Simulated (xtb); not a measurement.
**GFN2-xTB run of Si2H2ClF3 (SMILES F[Si](F)(F)[SiH2]Cl)**

What is the vertical ionisation energy of Si2H2ClF3 at GFN2-xTB? 

The calculation is run with xtb 6.7.1.

13 further runs of the same task are left out: 13 set aside as unsound or not needed.

## Step 1: The system as given

The species is Si2H2ClF3 (8 atoms), meant as a singlet with charge 0. SMILES: `F[Si](F)(F)[SiH2]Cl`. The coordinates come from a PBE0-D4/def2-TZVP relaxation.

Bond lengths: F1–Si2 1.579 Å, Si2–F3 1.579 Å, Si2–F4 1.581 Å, Si2–Si5 2.334 Å, Si5–Cl6 2.051 Å, Si5–H7 1.481 Å, Si5–H8 1.481 Å. Some angles: F1–Si2–F3 107.5°, F1–Si2–F4 107.4°, F1–Si2–Si5 111.7°, F3–Si2–F4 107.4°, F3–Si2–Si5 111.7°, F4–Si2–Si5 110.9°, Si2–Si5–Cl6 107.7°, Si2–Si5–H7 110.1°, Si2–Si5–H8 110.1°, Cl6–Si5–H7 109.3°.

## Step 2: Energy and forces at GFN2-xTB

in.coord reads:

```
$coord angs
     0.0359000    -1.5233000     1.6598000  F
     0.6721000    -0.8824000     0.3649000  Si
     2.1040000    -0.3453000     0.7568000  F
     0.8750000    -2.0451000    -0.6870000  F
    -0.6748000     0.8103000    -0.5119000  Si
    -0.8671000     2.2627000     0.9239000  Cl
    -0.0388000     1.3936000    -1.7160000  H
    -2.0140000     0.2724000    -0.8463000  H
$end
```

Run with:

```console
xtb in.coord --grad --gfn 2 | tee xtb.out
```

What it wrote:

```text
* xtb version 6.7.1
[...]
          :  # basis functions                  44          :
[...]
          :  # electrons                        38          :
[...]
          :  Hamiltonian                  GFN2-xTB          :
[...]
          :  net charge                          0          :
          :  unpaired electrons                  0          :
[...]
   *** convergence criteria satisfied after 15 iterations ***
[...]
         ::                     SUMMARY                     ::
         :::::::::::::::::::::::::::::::::::::::::::::::::::::
         :: total energy             -23.455050587524 Eh    ::
         :: gradient norm              0.041985226887 Eh/a0 ::
         :: HOMO-LUMO gap              4.911498605662 eV    ::
         ::.................................................::
         :: SCC energy               -23.527275324146 Eh    ::
         :: -> isotropic ES            0.058048387398 Eh    ::
         :: -> anisotropic ES         -0.000562953152 Eh    ::
         :: -> anisotropic XC         -0.002793043349 Eh    ::
         :: -> dispersion             -0.006081537729 Eh    ::
         :: repulsion energy           0.072224736621 Eh    ::
         :: add. restraining           0.000000000000 Eh    ::
         :: total charge              -0.000000000000 e     ::
         :::::::::::::::::::::::::::::::::::::::::::::::::::::
[...]
        19        2.0000           -0.4171417             -11.3510 (HOMO)
        20                         -0.2366474              -6.4395 (LUMO)
[...]
     #   Z          covCN         q      C6AA      α(0)
     1   9 F        0.705    -0.235    11.611     4.024
     2  14 Si       3.052     0.621   158.627    27.331
     3   9 F        0.705    -0.235    11.611     4.024
     4   9 F        0.705    -0.244    11.715     4.041
     5  14 Si       3.564     0.439   100.249    19.268
     6  17 Cl       0.803    -0.230   106.309    15.773
     7   1 H        0.913    -0.058     4.302     3.244
     8   1 H        0.913    -0.058     4.302     3.244
[...]
     #   Z sym  total        # sym  WBO       # sym  WBO       # sym  WBO
 ---------------------------------------------------------------------------
     1   9 F    1.242 --     2 Si   1.138
     2  14 Si   4.259 --     1 F    1.138     3 F    1.138     4 F    1.127
                             5 Si   0.762
     3   9 F    1.242 --     2 Si   1.138
     4   9 F    1.228 --     2 Si   1.127
     5  14 Si   3.780 --     6 Cl   1.159     8 H    0.892     7 H    0.892
                             2 Si   0.762
     6  17 Cl   1.243 --     5 Si   1.159
     7   1 H    0.997 --     5 Si   0.892
     8   1 H    0.997 --     5 Si   0.892
 ---------------------------------------------------------------------------
[...]
molecular dipole:
                 x           y           z       tot (Debye)
 q only:       -0.523       0.245      -0.871
   full:       -0.414       0.246      -0.623       2.002
molecular quadrupole (traceless):
[...]
          | TOTAL ENERGY              -23.455050587524 Eh   |
          | GRADIENT NORM               0.041985226887 Eh/α |
          | HOMO-LUMO GAP               4.911498605662 eV   |
           -------------------------------------------------
[...]
```

Standard error:

```text
normal termination of xtb
```

It took 0.059 s on 1 thread of Intel Xeon Platinum 8259CL at 2.50GHz (Skylake/Cascade Lake), shared host.

## Step 3: The doublet cation at the same level

xcontrol reads:

```
$chrg 1
$spin 1
$end
```

start.xyz reads:

```xyz
8

F      0.035900    -1.523300     1.659800
Si     0.672100    -0.882400     0.364900
F      2.104000    -0.345300     0.756800
F      0.875000    -2.045100    -0.687000
Si    -0.674800     0.810300    -0.511900
Cl    -0.867100     2.262700     0.923900
H     -0.038800     1.393600    -1.716000
H     -2.014000     0.272400    -0.846300
```

Run with:

```console
xtb start.xyz --grad --input xcontrol --gfn 2 | tee start.out
```

What it wrote, shortened:

```text
* xtb version 6.7.1
[...]
          :  # basis functions                  44          :
[...]
          :  # electrons                        37          :
[...]
          :  Hamiltonian                  GFN2-xTB          :
[...]
          :  net charge                          1          :
          :  unpaired electrons                  1          :
[...]
   *** convergence criteria satisfied after 18 iterations ***
[...]
         ::                     SUMMARY                     ::
         :::::::::::::::::::::::::::::::::::::::::::::::::::::
         :: total energy             -22.934419355493 Eh    ::
         :: gradient norm              0.063409953588 Eh/a0 ::
         :: HOMO-LUMO gap              4.657092976210 eV    ::
         ::.................................................::
         :: SCC energy               -23.006644092114 Eh    ::
         :: -> isotropic ES            0.158028207758 Eh    ::
         :: -> anisotropic ES         -0.004772790126 Eh    ::
         :: -> anisotropic XC         -0.012726407163 Eh    ::
         :: -> dispersion             -0.005282922861 Eh    ::
         :: repulsion energy           0.072224736621 Eh    ::
         :: add. restraining           0.000000000000 Eh    ::
         :: total charge               1.000000000000 e     ::
         :::::::::::::::::::::::::::::::::::::::::::::::::::::
[...]
        19        1.0000           -0.6249592             -17.0060 (HOMO)
        20                         -0.4538142             -12.3489 (LUMO)
[...]
molecular dipole:
                 x           y           z       tot (Debye)
 q only:       -0.880       1.031      -0.715
   full:       -0.963       1.467      -0.340       4.543
molecular quadrupole (traceless):
[...]
          | TOTAL ENERGY              -22.934419355493 Eh   |
          | GRADIENT NORM               0.063409953588 Eh/α |
          | HOMO-LUMO GAP               4.657092976210 eV   |
           -------------------------------------------------
[...]
```

Standard error:

```text
normal termination of xtb
```

Wall time 0.055 s (1 thread of Intel Xeon Platinum 8259CL at 2.50GHz (Skylake/Cascade Lake), shared host).

## Step 4: What came out

Level: GFN2-xTB.

```
                                          quantity          value
                   singlet Si2H2ClF3: total energy   -23.45505 Eh
                  singlet Si2H2ClF3: dipole moment         2.00 D
                    singlet Si2H2ClF3: HOMO energy      -11.35 eV
                    singlet Si2H2ClF3: LUMO energy       -6.44 eV
                  singlet Si2H2ClF3: HOMO–LUMO gap        4.91 eV
              singlet Si2H2ClF3: dispersion energy  -15.97 kJ/mol
       singlet Si2H2ClF3: largest force on an atom     1.791 eV/Å
 singlet Si2H2ClF3: mean polarisability (D4 model)     80.9 bohr³
                      doublet cation: total energy   -22.93442 Eh
       doublet cation: HOMO energy (partly filled)      -17.01 eV
                       doublet cation: LUMO energy      -12.35 eV
                 doublet cation: dispersion energy  -13.87 kJ/mol
          doublet cation: largest force on an atom     2.059 eV/Å
    doublet cation: mean polarisability (D4 model)     77.3 bohr³
vertical ionisation energy (to the doublet cation)      14.167 eV
```

In words: The vertical ionisation energy comes to 14.17 eV (327 kcal/mol). The largest force (singlet Si2H2ClF3) is 1.79 eV/Å: the shape isn't a stationary point for this species at this level. xTB total energies overstate such differences by several eV unless an empirical shift is taken off; none is applied here. Mulliken charges (doublet cation) run from -0.13 on F4 to +0.69 on Si2.
